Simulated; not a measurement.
**C₂H₈Si (built from SMILES C[Si]C.[H][H]): search for a transition state**

Aim: find the saddle point of a insertion of a carbenoid that is to form Si1–H4, Si1–H5 and break H4–H5, prove it by its vibrations, and relax downhill on both sides to see what it joins.

Method: PBE0-D4, def2-SVP first, then def2-TZVP; program: unnamed code, Gaussian basis.

114 further runs of the same task are left out: 114 set aside as unsound or not needed.

### Step 1. The system as given

The guess: 11 atoms, charge 0, spin multiplicity 1.

Atoms are counted from 1 here; the program's logs count them from 0.

Bond lengths: Si1–C2 1.900 Å, Si1–C3 1.900 Å, Si1–H4 1.481 Å, C2–H6 1.088 Å, C2–H7 1.087 Å, C2–H8 1.090 Å, C3–H9 1.090 Å, C3–H10 1.088 Å, C3–H11 1.087 Å. Angles: C2–Si1–C3 106.2°, C2–Si1–H4 121.6°, C3–Si1–H4 121.9°, Si1–C2–H6 111.8°, Si1–C2–H7 111.0°, Si1–C2–H8 111.1°, H6–C2–H7 107.6°, H6–C2–H8 107.6°, H7–C2–H8 107.5°, Si1–C3–H9 111.4°, Si1–C3–H10 111.7°, Si1–C3–H11 110.8°, H9–C3–H10 107.6°, H9–C3–H11 107.6°, H10–C3–H11 107.5°.

Coordinates:

```xyz
11

Si   -0.13760    0.42640   -0.59240
C     1.37380    0.62430    0.54170
C    -0.68380   -1.38680   -0.43440
H    -1.11340    1.52390   -0.78330
H    -2.09450    2.10100    0.13220
H     2.23680    0.07960    0.16380
H     1.65900    1.66880    0.63300
H     1.16240    0.25240    1.54450
H    -0.69210   -1.71070    0.60660
H    -0.02340   -2.05560   -0.98250
H    -1.68720   -1.52320   -0.82920
```

Distances that are to change: Si1–H4 1.48 Å, Si1–H5 2.68 Å, H4–H5 1.46 Å.

### Step 2. Constrained relaxation of the guess

File hold/in.yaml:

```yaml
crystal:
  periodic: [false, false, false]
  atoms:
    - {symbol: Si, position_ang: [-0.137600, 0.426400, -0.592400]}
    - {symbol: C, position_ang: [1.373800, 0.624300, 0.541700]}
    - {symbol: C, position_ang: [-0.683800, -1.386800, -0.434400]}
    - {symbol: H, position_ang: [-1.113400, 1.523900, -0.783300]}
    - {symbol: H, position_ang: [-2.094500, 2.101000, 0.132200]}
    - {symbol: H, position_ang: [2.236800, 0.079600, 0.163800]}
    - {symbol: H, position_ang: [1.659000, 1.668800, 0.633000]}
    - {symbol: H, position_ang: [1.162400, 0.252400, 1.544500]}
    - {symbol: H, position_ang: [-0.692100, -1.710700, 0.606600]}
    - {symbol: H, position_ang: [-0.023400, -2.055600, -0.982500]}
    - {symbol: H, position_ang: [-1.687200, -1.523200, -0.829200]}
basis:
  gaussian: {orbitals: def2-SVP}
hamiltonian: {xc: pbe0, dispersion: d4}
relax: {f_tol: 0.04, max_steps: 150, escape_saddle: false, constraints: [{distance: [0, 3]}, {distance: [0, 4]}, {distance: [3, 4]}]}
```

On the command line:

```bash
$ dft run in.yaml --threads 2 --pin off --events-out ev --progress --plain --max-ram 4352MiB
```

Further steps of the session: Force constants to start from; Saddle search in the small basis; Saddle search in triple zeta; Checking the order of the point; Relaxing after a step of 0.30 Å one way along the mode; Relaxing after a step of 0.30 Å the other way along the mode.

**Question.** What will these runs give? Wanted: imaginary mode; barrier from the start side; barrier from the end side; energy of the step; pairs that change; zero-point energy at the saddle.

**Answer**, as computed:

| quantity | value |
| --- | --- |
| imaginary mode | 980i cm⁻¹ |
| barrier from the start side | 22.6 kJ/mol |
| barrier from the end side | 273.1 kJ/mol |
| energy of the step | -250.5 kJ/mol |
| pairs that change | Si1–H4 formed, Si1–H5 formed, H4–H5 broken |
| zero-point energy at the saddle | 2.349 eV |

**Reading.** One imaginary mode, 980i cm⁻¹, makes this a first-order saddle. Going downhill both ways gives the intended start and end. At PBE0-D4/def2-TZVP the electronic barrier is 22.6 kJ/mol, about 9 kT at 298 K, and the step runs 250.5 kJ/mol downhill. A step off the saddle overshot and began above it in energy, so the link to its end is likely but not proven. Lower complexes than these ends may exist.

Time and hardware: 122 of the runs behind this (inputs of 2 to 11 atoms) took 0.1 s to 2.1 min of wall time each (median 3.4 s), on 2 threads of Arm Neoverse V1. Of these: PBE0-D4/def2-SVP (5 runs, 11 atoms), 1.1 to 76 s each; PBE0-D4/def2-TZVPP (5 runs, 2 to 11 atoms), 0.1 to 4 s each; PBE0-D4/def2-TZVP relaxation (2 runs, 2 to 9 atoms), 0.2 to 30 s each; PBE0-D4/def2-TZVP (2 runs, 11 atoms), 28 to 36 s each; PBE0-D4/def2-TZVP vibrational analysis (5 runs, 2 to 11 atoms), 0.25 s to 2.1 min each. This isn't a like-for-like benchmark. The hosts were shared, and the program was a development build.
